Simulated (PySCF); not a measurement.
**MoNH: structure of the singlet**

Where does singlet MoNH go from a bent start, is the end point a minimum, and what are its modes, charges and moments?

Program: PySCF 2.14.0. Level of theory: PBE0, basis Mo def2-TZVP with ECP28, N def2-TZVP, H def2-TZVP, scalar-relativistic core potentials, no spin–orbit coupling, density fitting. These are calculated values, not measurements.

## (1) Starting geometry

3 atoms, charge 0, spin multiplicity 1.

Bond lengths: Mo1–N2 1.810 Å, Mo1–H3 1.700 Å. Angles: N2–Mo1–H3 110.0°.

```xyz
3
charge 0 multiplicity 1
Mo    0.1714    0.0000   -0.1375
N    -1.3113    0.0000    0.9007
H     1.5640    0.0000    0.8376
```

## (2) Bent start, singlet: relaxation

One driver script runs all steps and calls PySCF; scf.py shows how it sets up the SCF of each step. The optimiser is the driver's own. Before each start the driver seeks the lowest SCF state from one or more starting densities and follows internal instabilities, so scf.py alone need not reach the same state.

The program finds Cs symmetry in the start, which this walk keeps. The walk stops when the largest gradient is under 0.0003 Eh/bohr and the energy has settled too.

File scf.py:

```python
from pyscf import gto, scf, dft
mol = gto.M(atom='''
Mo     0.171444     0.000000    -0.137453
N     -1.311256     0.000000     0.900747
H      1.564044     0.000000     0.837647''',
    basis={'Mo': 'def2-TZVP', 'N': 'def2-TZVP', 'H': 'def2-TZVP'},
    ecp={'Mo': 'def2-TZVP'},
    charge=0, spin=0)
mf = dft.RKS(mol, xc='PBE0')
mf.grids.atom_grid = (50, 194)
aux = {'Mo': 'def2-universal-JKFIT', 'N': 'def2-universal-JKFIT', 'H': 'def2-universal-JKFIT'}
mf = mf.density_fit(auxbasis=aux)
mf.kernel()
```

Steps of the walk:

| step | energy (Eh) | change (kJ/mol) | largest symmetric gradient (Eh/bohr) |
| --- | --- | --- | --- |
| 0 | -123.354678 | 0.00 | 0.13181 |
| 1 | -123.390845 | -94.96 | 0.02153 |
| 2 | -123.391923 | -97.79 | 0.01165 |
| 3 | -123.392215 | -98.55 | 0.00273 |
| 4 | -123.392246 | -98.64 | 0.00131 |
| 5 | -123.392255 | -98.66 | 0.00079 |
| 6 | -123.392256 | -98.66 | 0.00017 |

The walk took 3.7 s on 4 threads, shared host.

After 6 steps and 98.7 kJ/mol it ends at Cs: Mo–H 1.713 Å, Mo–N 1.605 Å; H–Mo–N 101.6°.

## (3) Is it a minimum? Harmonic modes

On the finer grid the gradient is checked again; gradients at displacements of ±0.01 bohr then give force constants and infrared intensities.

scf.py: that of step 2 with these lines changed.

```diff
@@ -3,3 +3,3 @@
-Mo     0.171444     0.000000    -0.137453
-N     -1.311256     0.000000     0.900747
-H      1.564044     0.000000     0.837647''',
+Mo     0.138424     0.000000    -0.139429
+N     -1.075121     0.000000     0.910907
+H      1.497614     0.000000     0.902406''',
@@ -10 +10 @@
-mf.grids.atom_grid = (50, 194)
+mf.grids.atom_grid = (75, 302)
```

The driver hands on the density of the step before, so the log starts near convergence.

SCF at the final geometry:

```text
init E= -123.392243496977
  HOMO = -0.189614376276793  LUMO = -0.102007577871092  gap/eV = 2.38390
cycle= 1 E= -123.392243495723  delta_E= 1.25e-09  |g|= 8.21e-05  |ddm|= 4.77e-05
  HOMO = -0.1896289467344  LUMO = -0.102016766371781  gap/eV = 2.38405
cycle= 2 E= -123.392243475839  delta_E= 1.99e-08  |g|= 0.000326  |ddm|= 0.000183
  HOMO = -0.189616761635573  LUMO = -0.102009166663603  gap/eV = 2.38392
cycle= 3 E= -123.392243497072  delta_E= -2.12e-08  |g|= 2.28e-06  |ddm|= 0.000146
  HOMO = -0.189617105765958  LUMO = -0.102009353332759  gap/eV = 2.38393
cycle= 4 E= -123.392243497073  delta_E= -1.22e-12  |g|= 2.78e-07  |ddm|= 1.87e-06
  HOMO = -0.189617090041976  LUMO = -0.102009344653293  gap/eV = 2.38393
Extra cycle  E= -123.392243497073  delta_E= -5.4e-13  |g|= 2.27e-07  |ddm|= 9.78e-07
converged SCF energy = -123.392243497073
```

The whole step took 9.5 s.

Geometry: Cs; Mo–H 1.713 Å, Mo–N 1.605 Å; H–Mo–N 101.7°.

Harmonic modes (main isotopes):

```
symmetry  ω (cm⁻¹)  IR (km/mol)     type
      a'       601         80.5     bend
      a'      1194         89.5  stretch
      a'      1840          209  stretch
```

No imaginary mode, so this is a minimum.

Properties at this point:

```
Dipole moment                                                   : 4.93 D
Highest occupied level                                          : -5.16 eV
Lowest empty level                                              : -2.78 eV
Rotational constants                                            : 6.062, 0.5287, 0.4863 cm⁻¹
Zero-point energy                                               : 21.7 kJ/mol
Principal polarisabilities                                      : 38.4, 42.8, 51.1 bohr³
Atomisation energy without zero-point energy                    : 638 kJ/mol
Principal traceless quadrupole moments about the centre of mass : -5.87, 0.47, 5.39 D Å
Entropy at 298.15 K and 1 bar                                   : 251.8 J/(mol K)
Heat capacity Cp at 298.15 K                                    : 38.5 J/(mol K)
Enthalpy at 298.15 K above 0 K                                  : 10.38 kJ/mol
Rotational symmetry number                                      : 1
```

Charges (e) and bond orders:

```json
{"atom": "Mo1", "Mulliken": "0.61", "Löwdin": "0.32", "polar tensor": "0.99", "Mayer order to Mo1": "–"}
{"atom": "N2", "Mulliken": "-0.49", "Löwdin": "-0.24", "polar tensor": "-0.65", "Mayer order to Mo1": "2.96"}
{"atom": "H3", "Mulliken": "-0.11", "Löwdin": "-0.07", "polar tensor": "-0.34", "Mayer order to Mo1": "0.95"}
```

Outer orbital energies (eV). occupied: -42.66, -42.40, -19.02, -8.81, -8.74, -8.47, -7.68, -5.16; empty: -2.78, -1.75, -1.17, -0.14.

Mulliken populations on Mo1 (outside its core potential): s 2.31, p 6.15, d 4.91, f 0.03.

## (4) Would spin polarisation lower it?

At the lowest minimum the closed shell is tested against spin polarisation, on the (50, 194) grid. It is unstable: an open-shell solution lies lower. That solution was not followed to a minimum here.

## (5) Summary of results

```
                            quantity                                                           value
                             minimum  singlet, Cs (closed shell, unstable towards spin polarisation)
                            geometry                       Mo–H 1.713 Å, Mo–N 1.605 Å; H–Mo–N 101.7°
                  wavenumbers (cm⁻¹)                                  601 (a'), 1194 (a'), 1840 (a')
                       dipole moment                                                          4.93 D
highest occupied, lowest empty level                                                 -5.16, -2.78 eV
          polar-tensor charge of Mo1                                                         +0.99 e
                   zero-point energy                                                     21.7 kJ/mol
```

**Reading.** The bent start keeps its Cs symmetry and ends in a minimum. In the infrared the band at 1840 cm⁻¹ (a', stretch) leads. Only this shape and spin were tried, so other structures or states may lie lower. A stability analysis at the minimum finds the closed shell unstable towards spin polarisation: an open-shell solution lies lower, and these values are not those of the lowest state.

The search up to here took 16 s.
